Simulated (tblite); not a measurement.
# C6H8Ge: the cost of one run

Programs: tblite 0.8.0 and PySCF 2.14.0. All values are calculated, for the isolated system unless a continuum is named. Atoms count from 0, parts from 1.

## 1. Starting point

15 atoms, charge 0, multiplicity 1; geometry: rigid parts in contact. Parts: 1 = atoms 0–2, `[GeH2]`, charge 0; 2 = atoms 3–14, `c1ccccc1`, charge 0.

## 2. Docking the parts with GFN2-xTB

The job: settings as JSON, then the geometry in Å.

```
{"job": {"kind": "dock", "xc": "GFN2-xTB", "basis": "xTB"}, "charge": 0, "multiplicity": 1, "parts": [{"atoms": "0-2", "charge": 0, "multiplicity": 1}, {"atoms": "3-14", "charge": 0, "multiplicity": 1}]}
Ge    -0.001491     0.780918    -0.007891
H     -1.100339    -0.392045     0.003078
H      1.101831    -0.388873     0.004813
C     -0.436278     3.340666     1.651475
C      0.912190     3.090965     1.842310
C      1.318576     1.925154     2.469049
C      0.376565     1.007949     2.903216
C     -0.971944     1.257589     2.712743
C     -1.378215     2.423508     2.086064
H     -0.753545     4.251221     1.163787
H      1.647453     3.806261     1.503066
H      2.370774     1.731079     2.619358
H      0.694339     0.097788     3.391065
H     -1.707235     0.542690     3.052978
H     -2.430560     2.617680     1.937315
```

With the program's defaults for keys left out, this is: GFN2-xTB search for minima from random contacts, gas phase.

Run with:

```
$ OMP_NUM_THREADS=1 python cluster_run.py task.json out
```

One launch serves the whole session: the jobs run in the order shown.

**Question.** How long does this first job take on 1 thread of Arm Neoverse N1, shared host?

About 3.3 s.
